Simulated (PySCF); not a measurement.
# FeI4 (-2): ligand-field states, spin distribution, part 2 of 2

PySCF 2.14.0. Atoms count from 0. The steps go on from the part before.

## 8. Ligand-field states: state-averaged CASSCF (basis x2c-TZVPall) in water

Job settings and geometry (Å):

```
{"job": {"kind": "lf", "basis": "x2c-TZVPall", "nevpt": true, "solvent": "water"}, "charge": -2, "metal": "Fe", "open_shell": "d6"}
Fe     0.000000     0.000000     0.000000
I      1.487689     1.582440     1.582440
I      1.487689    -1.582440    -1.582440
I     -1.487689    -1.582440     1.582440
I     -1.487689     1.582440    -1.582440
```

Method: state-averaged CASSCF of the metal d shell, SC-NEVPT2 on the averaged canonical orbitals, state-interaction spin-orbit coupling.

The program printed:

```text
basis functions 288, electrons 240, active (6e, 5o)
stage 1: DIIS on the effective Fock matrix, level shift 0.30
cycle   1  E = -29715.8194581372  dE = -2.972e+04  max|g| = 2.818e+00
cycle   2  E = -29720.8510394576  dE = -5.032e+00  max|g| = 1.961e+00
cycle   3  E = -29721.8760021662  dE = -1.025e+00  max|g| = 1.963e+00
cycle   4  E = -29722.1651448743  dE = -2.891e-01  max|g| = 8.393e-01
cycle   5  E = -29722.8494287722  dE = -6.843e-01  max|g| = 4.109e-01
cycle   6  E = -29723.1617352546  dE = -3.123e-01  max|g| = 1.471e-01
cycle   7  E = -29723.1892452219  dE = -2.751e-02  max|g| = 5.521e-02
cycle   8  E = -29723.1318480396  dE =  5.740e-02  max|g| = 1.605e-01
cycle   9  E = -29722.6601359478  dE =  4.717e-01  max|g| = 5.321e-01
cycle  10  E = -29721.4988654832  dE =  1.161e+00  max|g| = 1.054e+00
cycle  11  E = -29720.0673320808  dE =  1.432e+00  max|g| = 1.379e+00
cycle  12  E = -29719.1239249257  dE =  9.434e-01  max|g| = 1.595e+00
cycle  13  E = -29718.6509820268  dE =  4.729e-01  max|g| = 1.744e+00
cycle  14  E = -29718.5890305901  dE =  6.195e-02  max|g| = 1.785e+00
cycle  15  E = -29718.6311652896  dE = -4.213e-02  max|g| = 1.782e+00
stage 2: quasi-Newton rotations from the point of smallest gradient
cycle  17  E = -29723.1986652323  dE = -9.420e-03  max|g| = 1.027e-01
cycle  18  E = -29723.2025968786  dE = -3.932e-03  max|g| = 1.242e-02
cycle  19  E = -29723.2027524663  dE = -1.556e-04  max|g| = 1.182e-03
cycle  20  E = -29723.2027613363  dE = -8.870e-06  max|g| = 3.369e-04
cycle  21  E = -29723.2027619264  dE = -5.901e-07  max|g| = 9.964e-05
cycle  22  E = -29723.2027619730  dE = -4.663e-08  max|g| = 6.463e-05
cycle  23  E = -29723.2027619779  dE = -4.900e-09  max|g| = 9.835e-06
converged average energy = -29723.2027619779

 mult deg   label        CASSCF/cm-1   NEVPT2/cm-1
   5   1   5A1                 0.0           0.0
   5   1   5B1               114.4         115.9
   5   2   5E               1533.0        2394.2
   5   1   5B2              1890.4        2905.1
   3   1   3A2             20250.5       18393.2
   3   2   3E              20428.6       18779.8
   3   1   3B1             21114.7       20160.9
   3   1   3A1             21127.2       20175.7
   3   2   3E              21831.3       20752.6
   3   1   3A2             22228.6       20876.8
   3   1   3B2             22048.0       21264.8
   3   2   3E              22257.9       21268.7
   3   2   3E              23900.6       21734.3
   3   1   3B1             24334.7       21832.1
   3   1   3A2             24033.1       22168.3
   3   2   3E              24877.4       22965.7
   3   1   3B2             25071.0       23330.2
   3   1   3A1             26401.0       24160.5
   3   1   3A2             26337.5       25049.1
   3   1   3B1             27044.6       25228.2
   3   2   3E              26489.9       25327.3
   3   2   3E              27176.8       25390.9
   3   1   3A1             27265.8       25542.8
   3   1   3A2             27405.1       25719.0
   3   2   3E              28575.5       27478.4
   3   1   3B2             28588.3       27517.6
   1   1   1B2             30685.6       28422.1
   1   1   1B1             30593.2       28477.9
   1   2   1E              30879.7       28803.7
   1   1   1A1             30797.0       28819.4
   1   2   1E              32076.5       30081.8
   1   1   1B2             32174.7       30150.6
   1   1   1B1             31597.3       30186.2
   1   1   1A1             32352.8       30690.4
   3   1   3B1             34511.3       30803.2
   3   1   3A1             34703.6       31104.8
   1   1   1A2             32496.4       31114.0
   1   2   1E              32582.4       31158.1
   1   2   1E              33297.1       32107.6
   3   2   3E              35477.8       32173.5
   3   1   3B2             35539.9       32271.1
   1   1   1A1             34252.0       32484.4
   1   1   1B2             33584.7       32688.5
   1   1   1B1             34550.6       32959.5
   1   1   1B1             40770.8       34432.4
   1   1   1A2             35486.3       34668.8
   1   1   1A1             41144.3       34976.4
   1   2   1E              35707.0       35082.5
   1   1   1A1             36263.8       35311.4
   1   1   1A1             40146.9       37747.6
   1   2   1E              43164.0       37864.7
   1   1   1B2             43287.9       38095.8
   1   2   1E              48609.8       43110.9
   1   1   1A2             48908.0       43535.1
   1   1   1B2             48978.3       43656.9
   1   2   1E              49099.2       43834.2
   1   1   1B1             49183.0       44010.6
   3   2   3E              57035.8       49236.0
   3   1   3A2             57149.7       49301.9
   3   1   3B1             57664.8       50524.6

spin-orbit levels / cm-1
      0.00  x1  5A1 0.94
     12.64  x2  5A1 0.96
     45.88  x1  5A1 0.94 5B1 0.05
     52.07  x1  5A1 0.99
    127.89  x1  5B1 0.98
    131.97  x1  5B1 0.95 5A1 0.03
    160.30  x2  5B1 0.97
    173.58  x1  5B1 0.94 5A1 0.05
   2322.42  x2  5E 0.97
   2372.90  x1  5E 0.92 5B2 0.07
   2441.36  x1  5E 0.98
   2478.22  x2  5E 0.94 5B2 0.04
   2519.83  x1  5E 0.95 5B2 0.05
   2569.85  x1  5E 0.92 5B2 0.05
   2625.89  x2  5E 0.99
   3023.92  x1  5B2 0.93 5E 0.07
   3029.54  x2  5B2 0.93 5E 0.07
   3042.59  x1  5B2 0.94 5E 0.04
   3044.57  x1  5B2 0.93 5E 0.05
  18395.32  x1  3A2 0.87 3E 0.13
  18419.55  x2  3A2 0.95 3E 0.04
  18758.88  x1  3E 0.99
  18808.98  x1  3E 0.87 3A2 0.12
  18840.21  x2  3E 0.95 3A2 0.04
  18882.18  x1  3E 0.98
  18917.44  x1  3E 0.99
  20208.46  x1  3B1 0.97
  20211.06  x2  3B1 0.98
  20212.46  x1  3A1 0.96
  20215.95  x2  3A1 0.97
```

Run time: 73 s. Hardware: 1 thread of AMD EPYC 9R45, shared host; peak memory 1.4 GiB.

Key values:

| quantity | value |
| --- | --- |
| spin-orbit constant ζ | 358 cm⁻¹ |

Powder susceptibility:

| T (K) | χT (cm³ K/mol) | μ(eff) |
| --- | --- | --- |
| 2 | 0.810 | 2.55 |
| 20 | 3.257 | 5.10 |
| 100 | 3.541 | 5.32 |
| 300 | 3.584 | 5.35 |

## 9. Ligand-field states: state-averaged CASSCF (avg hs) in water

Job settings and geometry (Å):

```
{"job": {"kind": "lf", "basis": {"metal": "x2c-TZVPall", "ligand": "x2c-SVPall"}, "nevpt": true, "solvent": "water", "avg": "hs"}, "charge": -2, "metal": "Fe", "open_shell": "d6"}
Fe     0.000000     0.000000     0.000000
I      1.487689     1.582440     1.582440
I      1.487689    -1.582440    -1.582440
I     -1.487689    -1.582440     1.582440
I     -1.487689     1.582440    -1.582440
```

Level: state-averaged CASSCF of the metal d shell, SC-NEVPT2 on the averaged canonical orbitals, state-interaction spin-orbit coupling.

The program printed:

```text
basis functions 192, electrons 240, active (6e, 5o)
stage 1: DIIS on the effective Fock matrix, level shift 0.30
cycle   1  E = -29711.5105896249  dE = -2.971e+04  max|g| = 3.541e+00
cycle   2  E = -29716.2475129061  dE = -4.737e+00  max|g| = 2.187e+00
cycle   3  E = -29712.3589522077  dE =  3.889e+00  max|g| = 3.459e+00
cycle   4  E = -29718.0631447585  dE = -5.704e+00  max|g| = 1.245e+00
cycle   5  E = -29719.6803005681  dE = -1.617e+00  max|g| = 4.579e-01
cycle   6  E = -29719.9029084382  dE = -2.226e-01  max|g| = 2.071e-01
cycle   7  E = -29719.9239071458  dE = -2.100e-02  max|g| = 1.137e-01
cycle   8  E = -29719.9369262058  dE = -1.302e-02  max|g| = 1.067e-01
cycle   9  E = -29719.9472174525  dE = -1.029e-02  max|g| = 6.545e-02
cycle  10  E = -29719.9532166898  dE = -5.999e-03  max|g| = 4.563e-02
cycle  11  E = -29719.9562558726  dE = -3.039e-03  max|g| = 3.734e-02
cycle  12  E = -29719.9581682722  dE = -1.912e-03  max|g| = 3.007e-02
cycle  13  E = -29719.9587975802  dE = -6.293e-04  max|g| = 2.005e-02
cycle  14  E = -29719.9589268080  dE = -1.292e-04  max|g| = 2.223e-02
cycle  15  E = -29719.9589344320  dE = -7.624e-06  max|g| = 2.066e-02
cycle  16  E = -29719.9590806420  dE = -1.462e-04  max|g| = 1.700e-02
cycle  17  E = -29719.9590402497  dE =  4.039e-05  max|g| = 1.632e-02
cycle  18  E = -29719.9589513109  dE =  8.894e-05  max|g| = 1.530e-02
cycle  19  E = -29719.9588986037  dE =  5.271e-05  max|g| = 1.573e-02
cycle  20  E = -29719.9587175610  dE =  1.810e-04  max|g| = 1.792e-02
cycle  21  E = -29719.9583553905  dE =  3.622e-04  max|g| = 2.245e-02
cycle  22  E = -29719.9578581897  dE =  4.972e-04  max|g| = 2.802e-02
cycle  23  E = -29719.9569646465  dE =  8.935e-04  max|g| = 3.598e-02
stage 2: quasi-Newton rotations from the point of smallest gradient
cycle  25  E = -29719.9594974046  dE = -5.461e-04  max|g| = 6.229e-03
cycle  26  E = -29719.9595517779  dE = -5.437e-05  max|g| = 5.977e-03
cycle  27  E = -29719.9595652233  dE = -1.345e-05  max|g| = 1.544e-03
cycle  28  E = -29719.9595690759  dE = -3.853e-06  max|g| = 7.857e-04
cycle  29  E = -29719.9595729135  dE = -3.838e-06  max|g| = 1.198e-03
cycle  30  E = -29719.9595783502  dE = -5.437e-06  max|g| = 1.215e-03
cycle  31  E = -29719.9595814399  dE = -3.090e-06  max|g| = 7.339e-04
cycle  32  E = -29719.9595823354  dE = -8.955e-07  max|g| = 1.799e-04
cycle  33  E = -29719.9595824209  dE = -8.542e-08  max|g| = 3.405e-05
cycle  34  E = -29719.9595824257  dE = -4.831e-09  max|g| = 1.227e-05
cycle  35  E = -29719.9595824262  dE = -4.984e-10  max|g| = 4.650e-06
converged average energy = -29719.9595824262

 mult deg   label        CASSCF/cm-1   NEVPT2/cm-1
   3   1   3A2                 0.0           0.0
   1   2   1E              19423.1       84971.8
   3   1   3A2             13667.8      128202.8
   1   2   1E              12792.3      218841.0
   5   1   5E            -185931.5      270402.8
   3   2   3E            -166057.4      289259.2
   3   1   3T1           -171158.4      292471.8
   3   2   3E            -161250.4      292631.9
   3   1   3A2           -157220.7      293984.3
   3   1   3T2           -167835.1      294054.3
   3   1   3T2           -159146.3      295460.9
   3   1   3E            -158855.5      295801.9
   3   2   3E               5385.5      296718.8
   3   1   3E            -160285.9      297132.8
   1   1   1E            -159556.2      300237.5
   1   1   1T2           -159474.9      300257.8
   1   1   1E            -155658.8      300475.1
   1   2   1E            -149690.5      301164.1
   1   2   1E            -155476.4      301279.7
   1   1   1E            -150981.3      304735.6
   3   2   3E            -153649.2      306595.0
   1   1   1T2           -150032.4      307201.7
   1   1   1E            -149996.4      307546.4
   1   1   1E            -141216.6      308033.0
   1   1   1T2           -140982.4      309481.2
   1   1   1A1             13135.1      311622.0
   3   2   3E            -143326.3      313755.8
   3   1   3T1           -146773.5      314192.2
   1   1   1A1           -139023.9      314414.8
   3   2   3E              -1281.1      315338.2
   1   1   1T1           -140152.3      315988.2
   1   2   1E            -144502.7      317752.0
   3   1   3T1           -140725.3      318033.2
   3   1   3T2           -142034.7      319922.7
   5   1   5B1           -153353.3      320222.0
   5   1   5T2           -148033.3      321224.6
   1   1   1T2           -131666.3      324646.3
   5   2   5E            -143490.9      328298.4
   1   2   1E            -127425.1      333655.5
   3   1   3A2           -130039.6      333920.8
   1   1   1T2           -123085.2      334371.8
   3   2   3E            -134098.6      334375.1
   1   1   1T1           -125517.0      335221.0
   1   1   1T2           -125673.5      335395.7
   3   2   3E            -130849.7      335400.0
   1   1   1B1           -133846.1      335609.5
   3   1   3A2           -133410.5      335812.5
   3   1   3T2           -129029.8      335995.5
   3   1   3A1           -133198.7      336031.8
   3   2   3E            -123217.1      337225.3
   1   2   1E            -131146.2      338018.2
   1   1   1T2           -117659.8      338700.6
   1   1   1T1           -117828.9      338759.4
   3   1   3E            -125040.4      338794.6
   3   1   3T1           -124827.2      338917.9
   1   2   1E            -127987.7      339175.7
   3   2   3E            -118064.7      340944.5
   1   1   1T2           -108880.6      341336.2
   1   2   1E            -115283.0      341382.3
   3   2   3E            -126971.0      341654.9

spin-orbit levels / cm-1
      0.00  x1  3A2 1.00
      0.98  x2  3A2 1.00
  84972.59  x1  1E 1.00
  84972.61  x1  1E 1.00
 128202.27  x1  3A2 1.00
 128202.47  x2  3A2 1.00
 218839.01  x1  1E 1.00
 218839.02  x1  1E 1.00
 270387.16  x1  5E 1.00
 270389.57  x2  5E 1.00
 270396.77  x2  5E 1.00
 289202.93  x1  3E 1.00
 289204.91  x1  3E 1.00
 289238.49  x1  3E 1.00
 289238.54  x1  3E 1.00
 289290.27  x1  3E 1.00
 289290.30  x1  3E 1.00
 292354.56  x1  3E 1.00
 292354.90  x1  3E 1.00
 292409.75  x2  3T1 0.82 3E 0.17
 292411.77  x1  3T1 0.91 3E 0.09
 292640.25  x1  3E 0.81 3T1 0.17
 292640.29  x1  3E 0.81 3T1 0.17
 292878.43  x1  3E 0.99
 292882.53  x1  3E 0.87 3T1 0.09 3A2 0.04
 293949.71  x2  3A2 0.72 3T2 0.26
 294009.02  x1  3A2 0.96 3E 0.04
 294053.27  x1  3T2 0.99
 294093.60  x2  3T2 0.72 3A2 0.26
 295420.36  x1  3T2 0.99
```

Run time: 37 s. Hardware: 1 thread of AMD EPYC 9R45, shared host; peak memory 0.92 GiB.

Warnings kept with the result: an active orbital is not mainly the metal shell.

An active orbital is only 8 % metal, under the run's own bar for a metal shell, so levels, ζ, ground spin and magnetism of this run may not be those of the metal's shell and are not read here.

## 10. The runs side by side

From the NEVPT2 states (cm⁻¹; the spread is that of the fitted one-electron ligand-field levels):

| step | setting | ground state | next state | orbital spread | Racah B | ζ | μ(eff), 300 K |
| --- | --- | --- | --- | --- | --- | --- | --- |
| 3 | as given | 5A1 | 5B1 at 123 | 2534 | 907 | 359 | 5.36 |
| 8 | basis x2c-TZVPall | 5A1 | 5B1 at 116 | 2536 | 904 | 358 | 5.35 |

## 11. Summary of results

What follows sums up all 2 parts.

```
                                                         quantity                 value
                                                      point group                   D2d
                             rotational constants (main isotopes)  0.21, 0.21, 0.20 GHz
   spin-orbit constant ζ (step 3, state-averaged CASSCF in water)              359 cm⁻¹
ground multiplicity, μ(eff) at 300 K (step 3, 4 donors at 2.69 Å)            5, 5.36 μB
ground multiplicity, μ(eff) at 300 K (step 8, 4 donors at 2.69 Å)            5, 5.35 μB
```

**Reading.** The optimisation took 5 steps and gained 0.018 eV; among the close pairs (by a distance rule), Fe0–I4 changed most, from 2.729 to 2.687 Å. No frequency check was run at this level, so the end point may be a saddle. In step 3, χT goes from 0.81 at 2 K to 3.59 cm³ K/mol at 300 K, as higher levels fill or mix in. Step 9 is set aside: its active space failed the test for the metal's shell.
